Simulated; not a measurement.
# TbI3: from a guess to a relaxed structure, part 2 of 2

The task: take a trial cell of TbI3 to zero force and stress.

DFT PBE, scalar-relativistic, plane waves, PAW; 4f electrons in the core of a trivalent norm-conserving potential. Earlier steps stand in the parts before.

## 4. Full relaxation

The end of the coarse run is made exact in the group found at a tolerance of 0.06 Å and reduced to its primitive cell.

Input file input.yaml:

```yaml
crystal:
  lattice:
    - [0.0, 4.0154908515, 4.0154908515]
    - [4.0154908515, 0.0, 4.0154908515]
    - [4.0154908515, 4.0154908515, 0.0]
  atoms:
    - { symbol: Tb, position: [0.0, 0.0, 0.0] }
    - { symbol: I, position: [0.25, 0.25, 0.25] }
    - { symbol: I, position: [0.75, 0.75, 0.75] }
    - { symbol: I, position: [0.5, 0.5, 0.5] }
basis:
  ecutwfc: 690
kpoints:
  mp_grid: { grid: [6, 6, 6] }
hamiltonian:
  xc: pbe
  pseudopotentials:
    kind: paw
    paw: { Tb: "pseudopotentials/pbe/nc/lanthanide_3plus/Tb.nc.paw" }
scf:
  occupations: { method: gaussian, width: 0.02 }
output:
  forces: true
  stress: true
  eigenvalues: true
  write_density: true
  write_potential: true
  elf: true
  volumetric_format: npy
relax:
  adjacent_minimum: "off"
  f_tol: 0.01
  max_steps: 80
  cell: { stress_tol: 0.05 }
```

The run is started by

```console
$ dft run input.yaml --threads 1 --pin off --max-ram 2560MiB --backend cpu --events-out ev --progress --plain --runs-dir out
```

Output, cut to the lines that bear on the results:

```text
Warning: RAYON_NUM_THREADS=1 ignored (pool sized by the plan → 1); use --threads N
Tb: read from a norm-conserving record beside PAW files; such a site has no one-centre terms, and under a hybrid no exact exchange with its core (scaled_semilocal), whatever hamiltonian.pseudopotentials.frozen_core_exchange says
[...]
Pseudopotentials: kind: paw
Pseudopotential: Tb, nc, valence charge 11, recommended cutoff 680.284656 eV (normal), <dir>
Pseudopotential: I, paw, valence charge 17, recommended cutoff 420 eV (normal), I.paw
Functional definition: PBE
[...]
Crystal: 4 atoms, lattice volume = 129.493 Å³
Basis set: ecut = 690 eV, 5209 PW (Γ), exchange–correlation on 100×100×100 points (8 copies of the dense FFT grid, shifted against one another)
Bands: 38, of which v1, the nominal top of the filled ones, is band 31 counted from 1 (30 counted from 0)
Symmetry: 48 space group operations
[...]
  atom   4  I      0.00000000     0.00000000     0.00000000
[...]
--- Stress (GPa, compression-positive) ---
       -0.008938       0.000000       0.000000
        0.000000      -0.008938       0.000000
        0.000000       0.000000      -0.008938
  P = ⅓ Tr σ = -0.0089 GPa (-0.089 kbar)
--- Band table (eV; the first three rows and the last of 16) ---
[...]
--- Relaxed structure (2 steps of the walk, 2 accepted, 1 SCFs on fresh bases) ---
  F+E_penalty+E_count = -23702.10961794 eV   max|allowed force component| = 2.284e-17 eV/Å   (the final SCF, on the basis selected at the relaxed cell)
  cell:  # Å, volume = 129.9243 Å³
    - [2.9059543625107666e-35, 4.01994509695319, 4.01994509695319]
    - [4.01994509695319, 3.821529024671693e-35, 4.01994509695319]
    - [4.01994509695319, 4.01994509695319, 1.6321113542868687e-35]
  atoms:
    - { symbol: Tb, position: [6.869629422513043e-36, -7.743945894469247e-36, -1.1491016488567272e-35] }
    - { symbol: I, position: [0.25, 0.25, 0.25] }
    - { symbol: I, position: [0.75, 0.75, 0.75] }
    - { symbol: I, position: [0.5, 0.5, 0.5] }
```

Wall time 30 s (1 thread of Arm Neoverse V1, shared host); peak memory 0.46 GiB.

Step by step:

```
step  energy from step 1 (eV/cell)  largest force component (eV/Å)  pressure (GPa)  volume (Å³)
   1                        0.0000                          0.0000            0.12       129.49
   2                       -0.0001                          0.0000           -0.01       129.92
   3                       -0.0002                          0.0000           -0.01       129.92
```

Step 1 is the start. Step 3 repeats the geometry before it on a plane-wave basis chosen anew for that cell, so its energy need not be comparable with the rows above.

Lengths and angles in the start's conventional setting:

|  | before | after | change |
| --- | --- | --- | --- |
| a (Å) | 8.031 | 8.040 | +0.1 % |
| b (Å) | 8.031 | 8.040 | +0.1 % |
| c (Å) | 8.031 | 8.040 | +0.1 % |
| volume (Å³/atom) | 32.37 | 32.48 | +0.3 % |
| shortest distance (Å) | 3.478 | 3.481 | +0.1 % |
| space group (0.01 Å) | Fm-3m | Fm-3m | same |

Forces and stress were held to the start's 48 operations: a distortion of lower symmetry was not tested.

Axes a, b and c in the maps are those of this run's conventional cell (a, b, c = 8.040, 8.040, 8.040 Å).

Density in a lattice plane of the grid's cell (edges 8.04 and 8.04 Å, at 0.000 of the third edge), which holds Tb and I.

Ten even steps from '0' (0.05 e/Å³) to '9' (18.27 e/Å³):
```
110000000003530000000001
000000000000000000000000
000000000000000000000000
000000000000000000000000
000000000000000000000000
000000000000000000000000
000000000000000000000000
000000000000000000000000
530000000001110000000003
961000000011011000000016
530000000001110000000003
000000000000000000000000
000000000000000000000000
000000000000000000000000
000000000000000000000000
000000000000000000000000
000000000000000000000000
000000000000000000000000
110000000003530000000001
011000000016961000000011
```
Columns run along the first of these edges and rows up along the second, over one cell in 24 and 20 even steps from the bottom left corner. Atoms in the plane (fractional): Tb at (0.00, 0.00), Tb at (0.50, 0.50), I at (0.00, 0.50), I at (0.50, 0.00).

ELF in the same plane.

Values, 12 rows by 12 columns:
```
0.85 0.68 0.05 0.08 0.55 0.65 0.51 0.65 0.56 0.08 0.05 0.67
0.06 0.05 0.08 0.06 0.08 0.55 0.76 0.56 0.08 0.06 0.08 0.05
0.17 0.08 0.06 0.06 0.06 0.08 0.17 0.08 0.06 0.06 0.06 0.08
0.76 0.55 0.08 0.06 0.08 0.05 0.06 0.05 0.08 0.06 0.08 0.56
0.51 0.65 0.55 0.08 0.05 0.68 0.85 0.67 0.05 0.08 0.56 0.65
0.65 0.51 0.76 0.17 0.06 0.85 0.00 0.85 0.06 0.17 0.76 0.51
0.51 0.65 0.56 0.08 0.05 0.67 0.85 0.68 0.05 0.08 0.55 0.65
0.76 0.56 0.08 0.06 0.08 0.05 0.06 0.05 0.08 0.06 0.08 0.55
0.17 0.08 0.06 0.06 0.06 0.08 0.17 0.08 0.06 0.06 0.06 0.08
0.06 0.05 0.08 0.06 0.08 0.56 0.76 0.55 0.08 0.06 0.08 0.05
0.85 0.67 0.05 0.08 0.56 0.65 0.51 0.65 0.55 0.08 0.05 0.68
0.00 0.85 0.06 0.17 0.76 0.51 0.65 0.51 0.76 0.17 0.06 0.85
```
Columns run along the first of these edges and rows up along the second, over one cell in 12 and 12 even steps from the bottom left corner. Atoms in the plane (fractional): Tb at (0.00, 0.00), Tb at (0.50, 0.50), I at (0.00, 0.50), I at (0.50, 0.00).

Both are smooth fields of the valence electrons: close to the nuclei they are not physical.

Outside the cores ELF peaks at 0.84 beside I, off the lines to its neighbours, 1.4 Å from I.

## 5. Results

The summary covers parts 1 to 2. Changes of volume or cell count from the first structure of part 1.

| quantity | value |
| --- | --- |
| symmetry at the end (tolerance 0.02 Å) | space group Fm-3m (No. 225) |
| conventional cell | a = 8.040 Å, b = 8.040 Å, c = 8.040 Å, α = 90.00°, β = 90.00°, γ = 90.00° |
| volume | 32.48 Å³/atom |
| energy over the elements | -0.73 eV/atom |
| gap on the mesh | 0.94 eV |

**Reading.** The space group Fm-3m (No. 225) is kept, and the volume per atom shrinks by 33.2 % from the first guess. A negative formation energy is needed for stability but isn't enough; other structures and compounds were not set against it here. No finished test with a distortion of lower symmetry is shown, so the end may be a saddle point. Spin-orbit coupling is left out, which matters for the bands of I, Tb. The lanthanide's 4f electrons sit in the core of its potential, so it is trivalent by construction and shows no f bands or moments.
